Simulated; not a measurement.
# HfZr2: a trial structure relaxed, part 3 of 3

Aim: relax HfZr2 from this start, MoSi2 (C11b) type (I4/mmm, No. 139), and see where it ends.

DFT PBE, scalar-relativistic, plane waves, PAW. Earlier steps stand in the parts before.

## Step 4: Full relaxation

input.yaml reads:

```yaml
crystal:
  lattice:
    - [-1.8850363291, 1.8850363291, 4.7891502426]
    - [1.8850363291, -1.8850363291, 4.7891502426]
    - [1.8850363291, 1.8850363291, -4.7891502426]
  atoms:
    - { symbol: Zr, position: [0.6666028276, 0.6666028276, 0.0] }
    - { symbol: Zr, position: [0.3333971724, 0.3333971724, 0.0] }
    - { symbol: Hf, position: [0.0, 0.0, 0.0] }
basis:
  ecutwfc: 420
kpoints:
  mp_grid: { grid: [18, 18, 18] }
hamiltonian:
  xc: pbe
scf:
  occupations: { method: gaussian, width: 0.1 }
output:
  forces: true
  stress: true
  eigenvalues: true
relax:
  adjacent_minimum: "off"
  f_tol: 0.01
  max_steps: 80
  cell: { stress_tol: 0.05 }
```

Command:

```sh
dft run input.yaml --threads 1 --pin off --max-ram 2560MiB --backend cpu --events-out ev --progress --plain --runs-dir out
```

The log of the run:

```text
Warning: RAYON_NUM_THREADS=1 ignored (pool sized by the plan → 1); use --threads N
basis.fft_grid_basis auto: the FFT boxes are laid along the combinations [[1, 0, 1], [0, 1, 1], [0, 0, 1]] of the cell's own vectors, 3.770, 3.770 and 5.481 Å long. The dense box has 27×27×40 points. Along the cell's own vectors, as sized, it would have 40×40×40, 2.19 times as many. Of the 16 symmetry operations that the crystal satisfies within crystal.symmetry.tolerance (time reversal apart; of a slab, those that keep its plane) the dense box along the cell's own vectors carries 16, and the one as laid loses 12 of those. basis.fft_grid_basis: typed keeps the cell's own vectors: state it where this run's energies or levels are differenced outside the engine with another run's, or held beside a run that keeps those vectors.
Engine: dft, aarch64-unknown-linux-gnu
Pseudopotentials: kind: paw
Pseudopotential: Zr, paw, valence charge 12, recommended cutoff 420 eV (normal), Zr.paw
Pseudopotential: Hf, paw, valence charge 26, recommended cutoff 420 eV (normal), Hf.paw
Functional definition: PBE
  parameter kappa = 0.804
  parameter beta = 0.06672455060314922
  exchange = pbe_x(kappa = kappa, mu = beta*pi^2/3)
  correlation = pbe_c(beta = beta)
Crystal: 3 atoms, lattice volume = 68.070 Å³
Basis set: ecut = 420 eV, 1317 PW (Γ), FFT grids on a1+a3, a2+a3, a3, exchange–correlation on 54×54×80 points (8 copies of the dense FFT grid, shifted against one another)
Bands: 30, of which v1, the nominal top of the filled ones, is band 25 counted from 1 (24 counted from 0)
Symmetry: 16 space group operations
Space group: I4/mmm (ITA 139), of the structure as read, at distance tolerance 4.1e-5 Å
k-points: 480 of 5832
Non-local potential: Zr, projectors of the file, l = 0: 3, l = 1: 2, l = 2: 2, l = 3: 2
Non-local potential: Hf, projectors of the file, l = 0: 3, l = 1: 2, l = 2: 2, l = 3: 3
PAW form: soft (Blöchl's): semilocal exchange-correlation on the pseudo side does not see the compensation charge
PAW one-centre angular grid: Zr, 590 points (default); XC on 64 Gauss nodes
PAW one-centre angular grid: Hf, 590 points (default); XC on 64 Gauss nodes
Initial density: superposition of atomic densities (neutral atoms: chi_scale 0, normalization atom), corrected by the library's trained network
Initial wavefunctions: pseudopotential atomic-orbital guess
Functional: x = pbe(κ = 0.804, μ = 0.2195149727645171), c = pbe(β = 0.06672455060314922)
SCF iter   1: F=—  HF=-24088.777570 eV  |F-HF|=—  |Δ(HF+E_count)|=         —  Δρ=2.19e-3  dr2=2.16e-3  ethr=1.77e-3  ⟨swp⟩=3.1  Hψ=46021  notcnv=0
preconditioner: auto → Kerker (q_TF=auto, 2.592 Å⁻¹)  [metal: Δε(μ)=0.001 eV  Ē_g=14.645 eV  σ=0.100 eV  W_gap=0.00  n_scr=22 (ndim 8)  ℏωp=27.7 eV  f_vac=0.000  D(μ)=4.87/eV (n_scr^D=52)]
SCF iter   2: F=—  HF=-24088.778147 eV  |F-HF|=—  |Δ(HF+E_count)|=   5.77e-4  Δρ=1.27e-3  dr2=6.52e-4  ethr=4.33e-6  ⟨swp⟩=2.0  Hψ=21175  notcnv=0
SCF iter   3: F=—  HF=-24088.778213 eV  |F-HF|=—  |Δ(HF+E_count)|=   6.61e-5  Δρ=3.24e-4  dr2=8.62e-5  ethr=1.30e-6  ⟨swp⟩=2.0  Hψ=20546  notcnv=0
SCF iter   4: F=—  HF=-24088.778183 eV  |F-HF|=—  |Δ(HF+E_count)|=   2.99e-5  Δρ=1.28e-4  dr2=1.22e-5  ethr=1.72e-7  ⟨swp⟩=2.0  Hψ=26396  notcnv=0
SCF iter   5: F=—  HF=-24088.778175 eV  |F-HF|=—  |Δ(HF+E_count)|=   8.66e-6  Δρ=5.86e-5  dr2=1.25e-6  ethr=2.45e-8  ⟨swp⟩=2.0  Hψ=26341  notcnv=0
SCF iter   6: F=-24088.778175 eV  HF=-24088.778175 eV  |F-HF|=8.95e-10  |Δ(HF+E_count)|=   8.20e-8  Δρ=9.78e-6  dr2=3.88e-8  ethr=2.00e-10  ⟨swp⟩=3.2  Hψ=57102  notcnv=0
SCF 1 converged in 6 iterations: F = -24088.778175 eV  dr2 = 3.88e-8
relax step   1: F+E_penalty+E_count = -24088.77817460 eV  Δ(F+E_penalty+E_count) = +0.000e0 eV  max|allowed force component| = 1.428e-2 eV/Å  Δτ_max = 0.0000 Å  P = +0.161 GPa  Ω = 68.070 Å³  (6 SCF iters, dr2 threshold 1.00e-7 eV, accepted)
Crystal: 3 atoms, lattice volume = 68.329 Å³
Initial density: handed on by an earlier stage of this run
Initial wavefunctions: those handed on with the density
iter 1 solved again at ethr=1.25e-6 eV; its pass at ethr=3.10e-3 eV (dr2=6.24e-4 eV) is discarded
SCF iter   1: F=—  HF=-24088.778261 eV  |F-HF|=—  |Δ(HF+E_count)|=         —  Δρ=4.65e-4  dr2=6.27e-4  ethr=1.25e-6  ⟨swp⟩=2.2  Hψ=68024  notcnv=0
preconditioner: auto → Kerker (q_TF=auto, 2.590 Å⁻¹)  [metal: Δε(μ)=0.001 eV  Ē_g=14.648 eV  σ=0.100 eV  W_gap=0.01  n_scr=22 (ndim 8)  ℏωp=27.7 eV  f_vac=0.000  D(μ)=4.86/eV (n_scr^D=52)]
SCF iter   2: F=—  HF=-24088.778188 eV  |F-HF|=—  |Δ(HF+E_count)|=   7.38e-5  Δρ=1.93e-4  dr2=8.94e-5  ethr=1.25e-6  ⟨swp⟩=1.9  Hψ=15631  notcnv=0
SCF iter   3: F=—  HF=-24088.778163 eV  |F-HF|=—  |Δ(HF+E_count)|=   2.46e-5  Δρ=8.85e-5  dr2=1.62e-5  ethr=1.79e-7  ⟨swp⟩=2.0  Hψ=19023  notcnv=0
SCF iter   4: F=—  HF=-24088.778157 eV  |F-HF|=—  |Δ(HF+E_count)|=   6.40e-6  Δρ=4.28e-5  dr2=2.65e-6  ethr=3.23e-8  ⟨swp⟩=2.0  Hψ=26095  notcnv=0
SCF iter   5: F=—  HF=-24088.778156 eV  |F-HF|=—  |Δ(HF+E_count)|=   6.29e-7  Δρ=1.34e-5  dr2=9.86e-8  ethr=5.29e-9  ⟨swp⟩=2.0  Hψ=17630  notcnv=0
SCF iter   6: F=-24088.778156 eV  HF=-24088.778156 eV  |F-HF|=2.35e-8  |Δ(HF+E_count)|=   2.45e-8  Δρ=4.61e-6  dr2=1.83e-8  ethr=1.65e-10  ⟨swp⟩=4.2  Hψ=52786  notcnv=0
the search or the solves at the SCF's close seem to have found levels that the self-consistency loop had missed (the run counts 1). By its estimate they hold under 1e-12 electrons; where the run keeps them, the occupations were computed again with them
SCF 2 converged in 6 iterations: F = -24088.778156 eV  dr2 = 1.83e-8
relax step   2: F+E_penalty+E_count = -24088.77815594 eV  Δ(F+E_penalty+E_count) = +1.866e-5 eV  max|allowed force component| = 4.205e-3 eV/Å  Δτ_max = 0.0030 Å  P = -0.186 GPa  Ω = 68.329 Å³  energy of the carried Pulay correction = -3.816e-5 eV  (6 SCF iters, dr2 threshold 8.24e-8 eV, accepted)
Crystal: 3 atoms, lattice volume = 68.197 Å³
iter 1 solved again at ethr=1.18e-7 eV; its pass at ethr=3.10e-3 eV (dr2=5.91e-5 eV) is discarded
SCF iter   1: F=—  HF=-24088.778278 eV  |F-HF|=—  |Δ(HF+E_count)|=         —  Δρ=1.46e-4  dr2=6.01e-5  ethr=1.18e-7  ⟨swp⟩=2.0  Hψ=70841  notcnv=0
preconditioner: auto → Kerker (q_TF=auto, 2.591 Å⁻¹)  [metal: Δε(μ)=0.001 eV  Ē_g=14.644 eV  σ=0.100 eV  W_gap=0.01  n_scr=22 (ndim 8)  ℏωp=27.7 eV  f_vac=0.000  D(μ)=4.86/eV (n_scr^D=52)]
SCF iter   2: F=—  HF=-24088.778260 eV  |F-HF|=—  |Δ(HF+E_count)|=   1.78e-5  Δρ=6.11e-5  dr2=8.67e-6  ethr=1.18e-7  ⟨swp⟩=1.9  Hψ=15555  notcnv=0
SCF iter   3: F=—  HF=-24088.778259 eV  |F-HF|=—  |Δ(HF+E_count)|=   1.35e-6  Δρ=2.68e-5  dr2=1.44e-6  ethr=1.73e-8  ⟨swp⟩=2.0  Hψ=18894  notcnv=0
SCF iter   4: F=—  HF=-24088.778258 eV  |F-HF|=—  |Δ(HF+E_count)|=   5.43e-7  Δρ=1.34e-5  dr2=2.45e-7  ethr=2.89e-9  ⟨swp⟩=2.0  Hψ=26378  notcnv=0
SCF iter   5: F=-24088.778258 eV  HF=-24088.778258 eV  |F-HF|=7.72e-9  |Δ(HF+E_count)|=   5.78e-8  Δρ=4.15e-6  dr2=1.02e-8  ethr=1.98e-10  ⟨swp⟩=4.0  Hψ=50193  notcnv=0
SCF 3 converged in 5 iterations: F = -24088.778258 eV  dr2 = 1.02e-8
relax step   3: F+E_penalty+E_count = -24088.77825801 eV  Δ(F+E_penalty+E_count) = -1.021e-4 eV  max|allowed force component| = 1.049e-3 eV/Å  Δτ_max = 0.0009 Å  P = -0.008 GPa  Ω = 68.197 Å³  energy of the carried Pulay correction = -1.867e-5 eV  (5 SCF iters, dr2 threshold 9.90e-8 eV, accepted)
Initial wavefunctions: pseudopotential atomic-orbital guess (no wavefunctions were taken with the density)
iter 1 solved again at ethr=1.78e-9 eV; its pass at ethr=3.10e-3 eV (dr2=8.90e-7 eV) is discarded
SCF iter   1: F=—  HF=-24088.778287 eV  |F-HF|=—  |Δ(HF+E_count)|=         —  Δρ=4.30e-6  dr2=1.01e-8  ethr=1.78e-9  ⟨swp⟩=4.0  Hψ=93513  notcnv=0
preconditioner: auto → Kerker (q_TF=auto, 2.591 Å⁻¹)  [metal: Δε(μ)=0.001 eV  Ē_g=14.645 eV  σ=0.100 eV  W_gap=0.01  n_scr=22 (ndim 8)  ℏωp=27.7 eV  f_vac=0.000  D(μ)=4.86/eV (n_scr^D=52)]
SCF iter   2: F=—  HF=-24088.778276 eV  |F-HF|=—  |Δ(HF+E_count)|=   1.06e-5  Δρ=2.43e-6  dr2=3.76e-9  ethr=2.02e-11  ⟨swp⟩=2.0  Hψ=25990  notcnv=0
SCF iter   3: F=—  HF=-24088.778276 eV  |F-HF|=—  |Δ(HF+E_count)|=  4.80e-10  Δρ=5.72e-7  dr2=1.89e-10  ethr=7.51e-12  ⟨swp⟩=2.0  Hψ=26418  notcnv=0
SCF iter   4: F=—  HF=-24088.778276 eV  |F-HF|=—  |Δ(HF+E_count)|=  5.82e-11  Δρ=3.53e-7  dr2=1.46e-10  ethr=1.00e-12  ⟨swp⟩=6.0  Hψ=68359  notcnv=0
SCF iter   5: F=-24088.778276 eV  HF=-24088.778276 eV  |F-HF|=7.28e-12  |Δ(HF+E_count)|=  7.28e-11  Δρ=9.48e-8  dr2=6.11e-12  ethr=1.00e-12  ⟨swp⟩=3.8  Hψ=70741  notcnv=0
SCF 4 converged in 5 iterations: F = -24088.778276 eV  dr2 = 6.11e-12
relax step   4: F+E_penalty+E_count = -24088.77827646 eV  Δ(F+E_penalty+E_count) = -1.844e-5 eV  max|allowed force component| = 1.071e-3 eV/Å  Δτ_max = 0.0000 Å  P = -0.008 GPa  Ω = 68.197 Å³  stress off target by 1.97e-2 GPa  SCF on the basis re-selected at this cell (its energy is not comparable with the rows above)  (5 SCF iters)
basis re-selected at this cell: Δ(F+E_penalty+E_count) = -1.844e-5 eV, ΔP = +0.000 GPa vs the last step (what re-selecting the basis moved, of the pressure what is left beyond the Pulay correction that the steps carried, after the strain that the cell walked since its last selection, with what the two solves' SCF thresholds leave and, on support functions, any second-order correction that the steps lacked; it is no measure of the basis error at this ecutwfc). This SCF's stress stands 1.97e-2 GPa from its target on what of the cell is left free (relax.cell.stress_tol is 5.00e-2 GPa) and its largest allowed force component is 1.07e-3 eV/Å (relax.f_tol is 1.00e-2 eV/Å): within both
SCF converged after 5 iterations
Free energy (F): -24088.778276 eV
Harris-Foulkes:  -24088.778276 eV  (|F-HF|=7.28e-12)
Internal energy: -24088.753974 eV  (E = F + TS)
E sigma→0 (E₀):  -24088.766125 eV
Entropy (-TS):   -0.024303 eV (-8.101 meV/atom)
Fermi energy:    15.865377 eV
--- Per-component energies (eV) ---
  E_band       = -204.787685
  E_kinetic    = 1091.441184
  E_local      = -7261.537705  (includes V_loc(G=0)·N_el)
  E_nonlocal   = -1082.722571
  E_hartree    = 3217.735678
  E_xc         = -623.394951
  E_vxc        = -648.061810  (∫ρ·V_xc dr)
  E_paw        = -12836.224584  (= ΣΔE_a)
  E_vpaw       = 1260.621929  (= ΣTr[D̂ρ^β])
  E_aug_tail   = 0.000049  (compensation charges beyond the density's cutoff)
  E_ewald      = -6594.051074
  E_smearing   = -0.024303  (= −TS)
  E_closure    = -0.000000  (closes the sum)
  Σ components = -24088.778276   (vs F -24088.778276, Δ=0.00e0)
--- Forces (eV/Å), atoms counted from 1 ---
  atom   1  Zr     0.00000000    -0.00000000    -0.00107136
  atom   2  Zr     0.00000000    -0.00000000     0.00107136
  atom   3  Hf     0.00000000     0.00000000     0.00000000
  max |Σ_I F_I| component: 2.17e-18 eV/Å
--- Stress (GPa, compression-positive) ---
       -0.001843       0.000000       0.000000
        0.000000      -0.001843       0.000000
        0.000000       0.000000      -0.019736
  P = ⅓ Tr σ = -0.0078 GPa (-0.078 kbar)
--- Band table (eV; the first three rows and the last of 480) ---
  k-point 0: bands = ["-45.7844", "-32.5243", "-32.3668", "-14.4892", "-14.4436", "-14.4436", "-10.8163", "-10.6503", "-10.6503", "-10.2752", "-10.2745", "-10.2745", "4.2261", "4.2303", "4.2306", "4.2352", "4.2352", "4.2394", "4.2394", "9.8382", "14.4154", "14.4179", "14.6802", "14.8538", "16.0140", "17.3672", "17.3672", "17.5781", "17.5781", "17.9683"]
  k-point 1: bands = ["-45.7843", "-32.5220", "-32.3684", "-14.4894", "-14.4459", "-14.4452", "-10.8152", "-10.6556", "-10.6441", "-10.2899", "-10.2750", "-10.2723", "4.2265", "4.2304", "4.2307", "4.2352", "4.2353", "4.2391", "4.2392", "9.9353", "14.4244", "14.4369", "14.6946", "14.8524", "16.0245", "17.1197", "17.3089", "17.4506", "17.6295", "17.9429"]
  k-point 2: bands = ["-45.7840", "-32.5154", "-32.3732", "-14.4896", "-14.4525", "-14.4498", "-10.8139", "-10.6711", "-10.6271", "-10.3314", "-10.2762", "-10.2638", "4.2275", "4.2307", "4.2309", "4.2351", "4.2353", "4.2385", "4.2388", "10.2166", "14.4554", "14.4957", "14.7261", "14.8278", "16.0380", "16.6441", "16.7442", "17.6649", "17.6894", "17.9202"]
  k-point 479: bands = ["-45.7843", "-32.5001", "-32.3925", "-14.4684", "-14.4473", "-14.4473", "-10.6561", "-10.6561", "-10.5898", "-10.5391", "-10.2601", "-10.2601", "4.2269", "4.2301", "4.2322", "4.2343", "4.2343", "4.2402", "4.2402", "11.6448", "12.4023", "13.0528", "13.4009", "16.6096", "16.6096", "16.7790", "16.7790", "17.1387", "17.2645", "17.9206"]
--- Relaxed structure (3 steps of the walk, 3 accepted, 1 SCFs on fresh bases) ---
  F+E_penalty+E_count = -24088.77827646 eV   max|allowed force component| = 1.071e-3 eV/Å   (the final SCF, on the basis selected at the relaxed cell)
  cell:  # Å, volume = 68.1970 Å³
    - [-1.8867057919019843, 1.8867057919019843, 4.789571190989388]
    - [1.8867057919019843, -1.8867057919019843, 4.789571190989388]
    - [1.8867057919019843, 1.8867057919019843, -4.789571190989388]
  atoms:
    - { symbol: Zr, position: [0.6663809326540087, 0.6663809326540087, 4.323574055250381e-37] }
    - { symbol: Zr, position: [0.33361906734599134, 0.33361906734599134, -3.15953488652913e-36] }
    - { symbol: Hf, position: [4.905055360670021e-20, 4.905055360670021e-20, 2.7271774810040916e-36] }
```

Wall time 3.2 min (1 thread of Arm Neoverse V2, shared host); peak memory 0.95 GiB.

Step by step:

| step | energy from step 1 (eV/cell) | largest force component (eV/Å) | pressure (GPa) | volume (Å³) |
| --- | --- | --- | --- | --- |
| 1 | 0.0000 | 0.0143 | 0.16 | 68.07 |
| 2 | 0.0000 | 0.0042 | -0.19 | 68.33 |
| 3 | -0.0001 | 0.0010 | -0.01 | 68.20 |
| 4 | -0.0001 | 0.0011 | -0.01 | 68.20 |

Step 1 is the start. Step 4 repeats the geometry before it on a plane-wave basis chosen anew for that cell, so its energy need not be comparable with the rows above.

Lengths and angles in the start's conventional setting:

|  | before | after | change |
| --- | --- | --- | --- |
| a (Å) | 3.770 | 3.773 | +0.1 % |
| b (Å) | 3.770 | 3.773 | +0.1 % |
| c (Å) | 9.578 | 9.579 | 0.0 % |
| volume (Å³/atom) | 22.69 | 22.73 | +0.2 % |
| shortest distance (Å) | 3.107 | 3.108 | 0.0 % |
| space group (0.01 Å) | I4/mmm | I4/mmm | same |

The run keeps the 16 symmetry operations of the start, so it could not have lowered the symmetry.

## Step 5: Results

This closing draws on all 3 parts. Changes of volume or cell count from the first structure of part 1.

Formation energies count from the elements, computed with the same settings in runs not shown here.

| quantity | value |
| --- | --- |
| cell (conventional) | a = 3.773 Å, b = 3.773 Å, c = 9.579 Å, α = 90.00°, β = 90.00°, γ = 90.00° |
| space group | I4/mmm (No. 139) |
| volume | 22.73 Å³/atom |
| gap on the mesh | none (metal) |
| formation energy from the elements | +0.089 eV/atom |

The space group stayed I4/mmm, and from the first guess the volume went from 16.74 to 22.73 Å³/atom. The formation energy of +0.09 eV/atom is positive, so the elements lie lower than this structure; another structure of the compound can lie lower. Spin-orbit coupling is left out for Hf.
